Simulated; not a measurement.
# TaBr2: what a guessed cell relaxes into, part 4 of 4

The task: take a trial cell of TaBr2 to zero force and stress.

DFT PBE, scalar-relativistic, plane waves, PAW.

## 6. Final relaxation

The end of the coarse run is made exact in the group found at a tolerance of 0.06 Å and reduced to its primitive cell.

File input.yaml:

```yaml
crystal:
  lattice:
    - [5.0736855359, 0.0, 0.0]
    - [-2.536842768, 4.3939405649, 0.0]
    - [0.0, 0.0, 3.1377095485]
  atoms:
    - { symbol: Ta, position: [0.0, 0.0, 0.0], spin: 1.67 }
    - { symbol: Br, position: [0.3333333333, 0.6666666667, 0.5] }
    - { symbol: Br, position: [0.6666666667, 0.3333333333, 0.5] }
basis:
  ecutwfc: 420
kpoints:
  mp_grid: { grid: [12, 12, 14] }
hamiltonian:
  xc: pbe
scf:
  occupations: { method: gaussian, width: 0.1 }
output:
  forces: true
  stress: true
  eigenvalues: true
  populations: true
  write_density: true
  write_potential: true
  elf: true
  volumetric_format: npy
magnetization:
  spin_polarized: true
relax:
  adjacent_minimum: "off"
  f_tol: 0.01
  max_steps: 80
  cell: { stress_tol: 0.05 }
```

The run is started by

```sh
dft run input.yaml --threads 1 --pin off --max-ram 2560MiB --backend cpu --events-out ev --progress --plain --runs-dir out
```

Log:

```text
Warning: RAYON_NUM_THREADS=1 ignored (pool sized by the plan → 1); use --threads N
Engine: dft, aarch64-unknown-linux-gnu
Pseudopotentials: kind: paw
Pseudopotential: Ta, paw, valence charge 13, recommended cutoff 420 eV (normal), Ta.paw
Pseudopotential: Br, paw, valence charge 7, recommended cutoff 420 eV (normal), Br.paw
Functional definition: PBE
  parameter kappa = 0.804
  parameter beta = 0.06672455060314922
  exchange = pbe_x(kappa = kappa, mu = beta*pi^2/3)
  correlation = pbe_c(beta = beta)
Crystal: 3 atoms, lattice volume = 69.950 Å³
Basis set: ecut = 420 eV, 1361 PW (Γ), exchange–correlation on 72×72×48 points (8 copies of the dense FFT grid, shifted against one another)
Bands: 19, of which v1, the nominal top of the filled ones, is band 14 counted from 1 (13 counted from 0)
Symmetry: 24 space group operations
Space group: P6/mmm (ITA 191), of the structure as read, at distance tolerance 4.1e-5 Å
Magnetic group: BNS 191.233 (UNI 1463), of the structure as read, at distance tolerance 4.1e-5 Å
k-points: 152 of 2016
Non-local potential: Ta, projectors of the file, l = 0: 3, l = 1: 2, l = 2: 2, l = 3: 1
Non-local potential: Br, projectors of the file, l = 0: 2, l = 1: 2, l = 2: 2
PAW form: soft (Blöchl's): semilocal exchange-correlation on the pseudo side does not see the compensation charge
PAW one-centre angular grid: Ta, 590 points (default); XC on 64 Gauss nodes
PAW one-centre angular grid: Br, 110 points (default); XC on 64 Gauss nodes
Initial density: superposition of atomic densities (chi_scale 0.1, normalization cell, long waves kept (reshape's long-wave potential 0.00 eV rms))
Starting moments: Σ|m| = 1.67 μB on 1 of 3 sites
Initial wavefunctions: pseudopotential atomic-orbital guess
Functional: x = pbe(κ = 0.804, μ = 0.2195149727645171), c = pbe(β = 0.06672455060314922)
SCF iter   1: F=—  HF=-15496.710340 eV  |F-HF|=—  |Δ(HF+E_count)|=         —  Δρ=4.11e-2 (↑4.11e-2 ↓3.94e-2)  dr2=1.43e1  dr2_m=1.78e-2  M=1.451 μB ∫|m|=1.713 μB  β_m=0.30  ethr=3.10e-3  ⟨swp⟩=6.0  Hψ=29147  notcnv=0
Mixer restart at iter 1: flushing history
preconditioner: auto → none  [metal: Δε(μ)=0.002 eV  Ē_g=7.225 eV  σ=0.100 eV  W_gap=0.01  n_scr=8 (ndim 8)  ℏωp=19.4 eV  f_vac=0.000  D(μ)=3.50/eV (n_scr^D=32)  sad-step TF]
SCF iter   2: F=—  HF=-15495.942661 eV  |F-HF|=—  |Δ(HF+E_count)|=   7.68e-1  Δρ=2.43e-2 (↑2.37e-2 ↓2.43e-2)  dr2=5.16e0  dr2_m=1.04e-2  M=1.463 μB ∫|m|=1.746 μB  β_m=0.51  ethr=3.10e-3  ⟨swp⟩=3.0  Hψ=11682  notcnv=0  defer=164
SCF iter   3: F=—  HF=-15494.964734 eV  |F-HF|=—  |Δ(HF+E_count)|=   9.78e-1  Δρ=5.77e-3 (↑5.77e-3 ↓3.12e-3)  dr2=2.11e-2  dr2_m=4.91e-3  M=1.713 μB ∫|m|=1.871 μB  β_m=0.55  ethr=3.10e-3  ⟨swp⟩=3.4  Hψ=12860  notcnv=0  defer=173
SCF iter   4: F=—  HF=-15495.077504 eV  |F-HF|=—  |Δ(HF+E_count)|=         —  Δρ=3.69e-3 (↑3.20e-3 ↓3.69e-3)  dr2=2.81e-2  dr2_m=3.46e-3  M=1.828 μB ∫|m|=1.991 μB  β_m=0.55  ethr=7.81e-5  ⟨swp⟩=2.5  Hψ=12025  notcnv=0  defer=165
Mixer restart at iter 4: flushing history
SCF iter   5: F=—  HF=-15495.126416 eV  |F-HF|=—  |Δ(HF+E_count)|=   4.89e-2  Δρ=2.87e-3 (↑2.87e-3 ↓1.32e-3)  dr2=1.32e-2  dr2_m=1.93e-3  M=1.842 μB ∫|m|=2.047 μB  β_m=0.48  ethr=7.81e-5  ⟨swp⟩=2.0  Hψ=10400  notcnv=0  defer=181
SCF iter   6: F=—  HF=-15495.122509 eV  |F-HF|=—  |Δ(HF+E_count)|=   3.91e-3  Δρ=1.72e-3 (↑1.32e-3 ↓1.72e-3)  dr2=3.51e-3  dr2_m=9.38e-4  M=1.858 μB ∫|m|=2.051 μB  β_m=0.57  ethr=4.88e-5  ⟨swp⟩=1.9  Hψ=8754  notcnv=0  defer=173
SCF iter   7: F=—  HF=-15495.130582 eV  |F-HF|=—  |Δ(HF+E_count)|=         —  Δρ=7.10e-4 (↑7.10e-4 ↓5.86e-4)  dr2=1.10e-4  dr2_m=2.26e-4  M=1.876 μB ∫|m|=2.093 μB  β_m=0.57  ethr=1.30e-5  ⟨swp⟩=2.2  Hψ=8761  notcnv=0  defer=180
Mixer restart at iter 7: flushing history
SCF iter   8: F=—  HF=-15495.131471 eV  |F-HF|=—  |Δ(HF+E_count)|=   8.88e-4  Δρ=4.62e-4 (↑3.37e-4 ↓4.62e-4)  dr2=1.56e-4  dr2_m=8.23e-5  M=1.883 μB ∫|m|=2.102 μB  β_m=0.78  ethr=4.09e-7  ⟨swp⟩=2.2  Hψ=9369  notcnv=0  defer=180
SCF iter   9: F=—  HF=-15495.132056 eV  |F-HF|=—  |Δ(HF+E_count)|=   5.85e-4  Δρ=2.57e-4 (↑2.57e-4 ↓2.09e-4)  dr2=1.27e-5  dr2_m=3.23e-5  M=1.889 μB ∫|m|=2.114 μB  β_m=0.85  ethr=4.09e-7  ⟨swp⟩=2.0  Hψ=9312  notcnv=0  defer=181
SCF iter  10: F=—  HF=-15495.132120 eV  |F-HF|=—  |Δ(HF+E_count)|=   6.44e-5  Δρ=1.07e-4 (↑1.07e-4 ↓5.88e-5)  dr2=5.66e-6  dr2_m=3.81e-6  M=1.894 μB ∫|m|=2.123 μB  β_m=0.86  ethr=4.70e-8  ⟨swp⟩=2.2  Hψ=9811  notcnv=0  defer=181
SCF iter  11: F=—  HF=-15495.132123 eV  |F-HF|=—  |Δ(HF+E_count)|=   3.24e-6  Δρ=4.17e-5 (↑4.17e-5 ↓1.12e-5)  dr2=5.97e-6  dr2_m=1.72e-7  M=1.896 μB ∫|m|=2.127 μB  β_m=0.88  ethr=2.09e-8  ⟨swp⟩=2.0  Hψ=9109  notcnv=0  defer=181
SCF iter  12: F=—  HF=-15495.132125 eV  |F-HF|=—  |Δ(HF+E_count)|=   1.15e-6  Δρ=1.06e-5 (↑1.06e-5 ↓3.25e-6)  dr2=3.27e-7  dr2_m=1.11e-8  M=1.896 μB ∫|m|=2.127 μB  β_m=0.90  ethr=2.09e-8  ⟨swp⟩=2.1  Hψ=7238  notcnv=0  defer=181
SCF iter  13: F=—  HF=-15495.132125 eV  |F-HF|=—  |Δ(HF+E_count)|=   5.05e-8  Δρ=9.42e-7 (↑8.19e-7 ↓9.42e-7)  dr2=3.52e-9  dr2_m=2.15e-10  M=1.896 μB ∫|m|=2.127 μB  β_m=0.95  ethr=1.21e-9  ⟨swp⟩=2.1  Hψ=8161  notcnv=0  defer=181
iter 14 did not close the SCF: its close was put off until two iterations running show no level that it waits for move by more than its bar (scf_convergence_deferred on its scf_iter line)
SCF iter  14: F=-15495.132125 eV  HF=-15495.132125 eV  |F-HF|=3.46e-11  |Δ(HF+E_count)|=  8.66e-10  Δρ=2.85e-7 (↑2.85e-7 ↓1.88e-7)  dr2=8.35e-11  dr2_m=2.41e-11  M=1.896 μB ∫|m|=2.127 μB  β_m=0.89  ethr=1.30e-11  ⟨swp⟩=10.0  Hψ=37300  notcnv=0
iter 15 did not close the SCF: its close was put off until two iterations running show no level that it waits for move by more than its bar (scf_convergence_deferred on its scf_iter line)
SCF iter  15: F=-15495.132125 eV  HF=-15495.132125 eV  |F-HF|=1.82e-12  |Δ(HF+E_count)|=  2.91e-11  Δρ=1.28e-7 (↑1.28e-7 ↓5.55e-8)  dr2=1.73e-11  dr2_m=3.75e-12  M=1.896 μB ∫|m|=2.127 μB  β_m=0.92  ethr=1.00e-12  ⟨swp⟩=4.2  Hψ=27319  notcnv=0
SCF iter  16: F=-15495.132125 eV  HF=-15495.132125 eV  |F-HF|=4.91e-11  |Δ(HF+E_count)|=  1.82e-11  Δρ=9.72e-8 (↑9.72e-8 ↓6.24e-8)  dr2=5.32e-11  dr2_m=3.11e-13  M=1.896 μB ∫|m|=2.127 μB  ethr=1.00e-12  ⟨swp⟩=4.9  Hψ=25473  notcnv=0
SCF 1 converged in 16 iterations: F = -15495.132125 eV  dr2 = 5.32e-11
relax step   1: F+E_penalty+E_count = -15495.13212467 eV  Δ(F+E_penalty+E_count) = +0.000e0 eV  max|allowed force component| = 2.714e-16 eV/Å  Δτ_max = 0.0000 Å  P = -0.104 GPa  Ω = 69.950 Å³  (16 SCF iters, dr2 threshold 1.00e-7 eV, accepted)
[... 13 lines left out ...]
relax step   2: F+E_penalty+E_count = -15495.13213384 eV  Δ(F+E_penalty+E_count) = -9.167e-6 eV  max|allowed force component| = 1.480e-16 eV/Å  Δτ_max = 0.0000 Å  P = +0.054 GPa  Ω = 69.767 Å³  energy of the carried Pulay correction = +2.593e-5 eV  (6 SCF iters, dr2 threshold 1.60e-7 eV, rejected (line search))
[... 12 lines left out ...]
relax step   3: F+E_penalty+E_count = -15495.13221592 eV  Δ(F+E_penalty+E_count) = -9.125e-5 eV  max|allowed force component| = 1.480e-16 eV/Å  Δτ_max = 0.0000 Å  P = -0.007 GPa  Ω = 69.834 Å³  energy of the carried Pulay correction = +1.682e-5 eV  (8 SCF iters, accepted)
[... 8 lines left out ...]
relax step   4: F+E_penalty+E_count = -15495.13219963 eV  Δ(F+E_penalty+E_count) = +1.629e-5 eV  max|allowed force component| = 7.401e-17 eV/Å  Δτ_max = 0.0000 Å  P = -0.007 GPa  Ω = 69.834 Å³  stress off target by 1.07e-2 GPa  SCF on the basis re-selected at this cell (its energy is not comparable with the rows above)  (4 SCF iters)
basis re-selected at this cell: Δ(F+E_penalty+E_count) = +1.629e-5 eV, ΔP = -0.000 GPa vs the last step (what re-selecting the basis moved, of the pressure what is left beyond the Pulay correction that the steps carried, after the strain that the cell walked since its last selection, with what the two solves' SCF thresholds leave and, on support functions, any second-order correction that the steps lacked; it is no measure of the basis error at this ecutwfc). This SCF's stress stands 1.07e-2 GPa from its target on what of the cell is left free (relax.cell.stress_tol is 5.00e-2 GPa) and its largest allowed force component is 7.40e-17 eV/Å (relax.f_tol is 1.00e-2 eV/Å): within both
SCF converged after 4 iterations
Magnetization: 1.8916 μB (14.4458 up, 12.5542 down)
Absolute magnetization: 2.1194 μB (∫|ρ↑−ρ↓|, with the PAW one-centre terms)
Spin contamination: 0.0523 ħ² per cell (⟨S²⟩ above its minimum at these occupations)
Per-site moments (μB) at R_I (Å): [(1.4713353183419833, 1.2926444143912186), (-0.05397356818462279, 1.2081017219463124), (-0.05397356818462273, 1.2081017219463124)]
Free energy (F): -15495.132200 eV
Harris-Foulkes:  -15495.132200 eV  (|F-HF|=3.64e-12)
Internal energy: -15495.118834 eV  (E = F + TS)
E sigma→0 (E₀):  -15495.125517 eV
Entropy (-TS):   -0.013366 eV (-4.455 meV/atom)
Fermi energy:    10.184203 eV
--- Per-component energies (eV) ---
  E_band       = -194.153389
  E_kinetic    = 628.945310
  E_local      = -1148.137377  (includes V_loc(G=0)·N_el)
  E_nonlocal   = 154.970107
  E_hartree    = 355.644201
  E_xc         = -743.350072
  E_vxc        = -406.158166  (∫ρ·V_xc dr)
  E_paw        = -12889.482365  (= ΣΔE_a)
  E_vpaw       = -135.061841  (= ΣTr[D̂ρ^β])
  E_aug_tail   = 0.000147  (compensation charges beyond the density's cutoff)
  E_ewald      = -1853.708786
  E_smearing   = -0.013366  (= −TS)
  E_closure    = 0.000000  (closes the sum)
  Σ components = -15495.132200   (vs F -15495.132200, Δ=0.00e0)
--- Forces (eV/Å), atoms counted from 1 ---
  atom   1  Ta     0.00000000     0.00000000     0.00000000
  atom   2  Br    -0.00000000     0.00000000     0.00000000
  atom   3  Br     0.00000000    -0.00000000     0.00000000
  max |Σ_I F_I| component: 4.73e-30 eV/Å
--- Stress (GPa, compression-positive) ---
       -0.010680      -0.000000       0.000000
       -0.000000      -0.010680       0.000000
        0.000000       0.000000      -0.000840
  P = ⅓ Tr σ = -0.0074 GPa (-0.074 kbar)
--- Band table (eV; the first three rows and the last of 304) ---
  k-point 0 ↑: bands = ["-59.4671", "-26.1218", "-26.1218", "-25.5966", "-7.1030", "-4.9335", "3.7637", "3.7637", "6.5788", "6.7659", "6.7659", "8.2448", "9.3095", "9.8053", "10.7757", "10.7757", "11.1912", "11.1912", "16.3246"]
  k-point 1 ↑: bands = ["-59.4664", "-26.1203", "-26.1203", "-25.6122", "-7.0629", "-4.8998", "3.8149", "3.8149", "6.7312", "6.7576", "6.7576", "7.6044", "9.5261", "9.7600", "10.7258", "10.7258", "11.1422", "11.1422", "16.3698"]
  k-point 2 ↑: bands = ["-59.4644", "-26.1161", "-26.1161", "-25.6559", "-6.9471", "-4.8030", "3.9648", "3.9648", "6.4392", "6.7282", "6.7282", "7.3029", "8.8238", "10.3222", "10.5724", "10.5724", "11.0365", "11.0365", "16.4366"]
  k-point 151 ↓: bands = ["-58.8122", "-25.1758", "-25.1125", "-25.1125", "-5.3465", "-5.3465", "4.2310", "4.3451", "4.3451", "6.2941", "6.2941", "9.6387", "9.9086", "11.0292", "11.0292", "11.6220", "11.6220", "13.4616", "15.3067"]
--- Relaxed structure (3 steps of the walk, 2 accepted, 1 SCFs on fresh bases) ---
  F+E_penalty+E_count = -15495.13219963 eV   max|allowed force component| = 7.401e-17 eV/Å   (the final SCF, on the basis selected at the relaxed cell)
  cell:  # Å, volume = 69.8339 Å³
    - [5.072711668175665, 2.8861860919087282e-11, 0.0]
    - [-2.536355834112828, 4.393097170699432, 0.0]
    - [0.0, 0.0, 3.1336834288271964]
  atoms:
    - { symbol: Ta, position: [-3.861166880670799e-35, -9.740332754953947e-36, 0.0] }
    - { symbol: Br, position: [0.3333333333333334, 0.6666666666666666, 0.5] }
    - { symbol: Br, position: [0.6666666666666667, 0.3333333333333333, 0.5] }
--- Löwdin populations: 3 sites ---
  site symbol       q [e]    m [muB]
     0     Ta     12.4649     1.9684
     1     Br      7.1704    -0.0644
     2     Br      7.1704    -0.0644
  spilling = 0.007197 (of n_electrons = 27.000000)
```

It took 2 min on 1 thread of Arm Neoverse V2, shared host; peak memory 0.59 GiB.

Step by step:

| step | E - E(step 1) (eV/cell) | largest force component (eV/Å) | pressure (GPa) | volume (Å³) |
| --- | --- | --- | --- | --- |
| 1 | 0.0000 | 0.0000 | -0.10 | 69.95 |
| 2 | 0.0000 | 0.0000 | 0.05 | 69.77 |
| 3 | -0.0001 | 0.0000 | -0.01 | 69.83 |
| 4 | -0.0001 | 0.0000 | -0.01 | 69.83 |

Step 1 is the start. Step 4 repeats the geometry before it on a plane-wave basis chosen anew for that cell, so its energy need not be comparable with the rows above. Step 2 was tried and not accepted.

|  | before | after | change |
| --- | --- | --- | --- |
| a (Å) | 5.074 | 5.073 | 0.0 % |
| b (Å) | 5.074 | 5.073 | 0.0 % |
| c (Å) | 3.138 | 3.134 | -0.1 % |
| volume (Å³/atom) | 23.32 | 23.28 | -0.2 % |
| shortest distance (Å) | 2.929 | 2.929 | 0.0 % |
| space group (0.01 Å) | P6/mmm | P6/mmm | same |

Forces and stress were held to the start's 24 operations: a distortion of lower symmetry was not tested.

Per atom:

```
atom  moment in the atom's sphere (μB)  Löwdin electrons
 Ta1                              1.47             12.46
 Br2                             -0.05              7.17
 Br3                             -0.05              7.17
```

The Löwdin counts miss 0.19 of the 27 electrons, which the atomic orbitals do not span, so they are no charges.

Density in a lattice plane of the grid's cell (edges 5.07 and 5.07 Å, at 0.500 of the third edge), which holds Br.

Ten even steps from ' ' (0.11 e/Å³) to '@' (1.13 e/Å³):
```
....              ..........                ....
..            ..::----==--::....            ....
          ..::==++######**==::..                
        ..--++%%@@@@@@@@%%**--..                
      ..--**@@@@##++##@@@@**--..                
    ..::++@@%%==..::**@@%%++::                  
    ..==##@@**..  --%%@@**--..                  
  ..::++%%@@**==++##@@##--..    ....::::::....  
  ..--++%%@@@@@@@@%%**--..  ....--==++++==--::..
  ..::++##@@@@@@##++::..  ..::++##@@@@@@##++::..
  ..::--==++++==--....  ..--**%%@@@@@@@@%%++--..
    ....::::::....    ..--##@@##++==**@@%%++::..
                    ..--**@@%%--  ..**@@##==..  
                    ::++%%@@**::..==%%@@++::..  
                  ..--**@@@@##++##@@@@**--..    
                  ..--**%%@@@@@@@@%%++--..      
                  ..::==**######++==::..        
......            ....::--==----::..            
......                ..........              ..
......                                      ....
```
Columns run along the first of these edges and rows up along the second, over one cell in 24 and 20 even steps from the bottom left corner. Atoms in the plane (fractional): Br at (0.33, 0.67), Br at (0.67, 0.33).

ELF in the same plane.

Values, 12 rows by 12 columns:
```
0.58 0.43 0.23 0.27 0.45 0.56 0.57 0.45 0.26 0.23 0.43 0.58
0.36 0.23 0.38 0.74 0.82 0.77 0.84 0.75 0.37 0.23 0.36 0.43
0.16 0.27 0.74 0.78 0.24 0.20 0.85 0.74 0.27 0.16 0.23 0.23
0.12 0.45 0.82 0.24 0.01 0.22 0.84 0.45 0.13 0.27 0.37 0.26
0.13 0.56 0.77 0.20 0.22 0.76 0.57 0.15 0.45 0.74 0.75 0.45
0.14 0.57 0.84 0.85 0.84 0.57 0.14 0.57 0.84 0.85 0.84 0.57
0.13 0.45 0.75 0.74 0.45 0.15 0.57 0.76 0.22 0.20 0.77 0.56
0.12 0.26 0.37 0.27 0.13 0.45 0.84 0.22 0.01 0.24 0.82 0.45
0.16 0.23 0.23 0.16 0.27 0.74 0.85 0.20 0.24 0.78 0.74 0.27
0.36 0.43 0.36 0.23 0.37 0.75 0.84 0.77 0.82 0.74 0.38 0.23
0.58 0.58 0.43 0.23 0.26 0.45 0.57 0.56 0.45 0.27 0.23 0.43
0.63 0.58 0.36 0.16 0.12 0.13 0.14 0.13 0.12 0.16 0.36 0.58
```
Columns run along the first of these edges and rows up along the second, over one cell in 12 and 12 even steps from the bottom left corner. Atoms in the plane (fractional): Br at (0.33, 0.67), Br at (0.67, 0.33).

Both are smooth fields of the valence electrons: close to the nuclei they are not physical.

Spin density (up less down) in a lattice plane of the grid's cell (edges 5.07 and 5.07 Å, at 0.500 of the third edge), which holds Br.

Values in e/Å³, 12 rows by 12 columns:
```
 0.02  0.02  0.02  0.00  0.00  0.00  0.00  0.00  0.00  0.02  0.02  0.02
 0.02  0.02  0.00 -0.01 -0.01 -0.01 -0.02 -0.01  0.00  0.02  0.02  0.02
 0.01  0.00 -0.01 -0.02 -0.01 -0.01 -0.02 -0.01  0.00  0.01  0.02  0.02
 0.00  0.00 -0.01 -0.01  0.01 -0.01 -0.02  0.00  0.00  0.00  0.00  0.00
 0.00  0.00 -0.01 -0.01 -0.01 -0.01  0.00  0.00  0.00 -0.01 -0.01  0.00
 0.00  0.00 -0.02 -0.02 -0.02  0.00  0.00  0.00 -0.02 -0.02 -0.02  0.00
 0.00  0.00 -0.01 -0.01  0.00  0.00  0.00 -0.01 -0.01 -0.01 -0.01  0.00
 0.00  0.00  0.00  0.00  0.00  0.00 -0.02 -0.01  0.01 -0.01 -0.01  0.00
 0.01  0.02  0.02  0.01  0.00 -0.01 -0.02 -0.01 -0.01 -0.02 -0.01  0.00
 0.02  0.02  0.02  0.02  0.00 -0.01 -0.02 -0.01 -0.01 -0.01  0.00  0.02
 0.02  0.02  0.02  0.02  0.00  0.00  0.00  0.00  0.00  0.00  0.02  0.02
 0.02  0.02  0.02  0.01  0.00  0.00  0.00  0.00  0.00  0.01  0.02  0.02
```
Columns run along the first of these edges and rows up along the second, over one cell in 12 and 12 even steps from the bottom left corner. Atoms in the plane (fractional): Br at (0.33, 0.67), Br at (0.67, 0.33).

The highest ELF values outside the cores: 0.89 in the shell around Br, 0.8 Å from Br; 0.87 beside Br, off the lines to its neighbours, 0.9 Å from Br; 0.63 on the Ta–Ta line, 1.6 Å from Ta.

## 7. Outcome

What follows sums up all 4 parts. Changes of volume or cell count from the first structure of part 1.

```
                              quantity                                                                       value
symmetry at the end (tolerance 0.05 Å)                                                space group P6/mmm (No. 191)
                     conventional cell  a = 5.073 Å, b = 5.073 Å, c = 3.134 Å, α = 90.00°, β = 90.00°, γ = 120.00°
                                volume                                                               23.28 Å³/atom
              energy over the elements                                                               +1.16 eV/atom
                       gap on the mesh                                                                none (metal)
                          total moment                                                                1.89 μB/cell
```

What this shows: The space group P6/mmm (No. 191) is kept, and the volume per atom shrinks by 30.0 % from the first guess. The formation energy is positive, so the separate elements lie lower. No finished test with a distortion of lower symmetry is shown, so the end may be a saddle point. The runs treat Ta without spin-orbit coupling. An odd count of electrons in a cell without spin polarisation forces a partly filled band, so those cells are metals by count; spin or a larger cell could change that. Other magnetic orders were not searched.
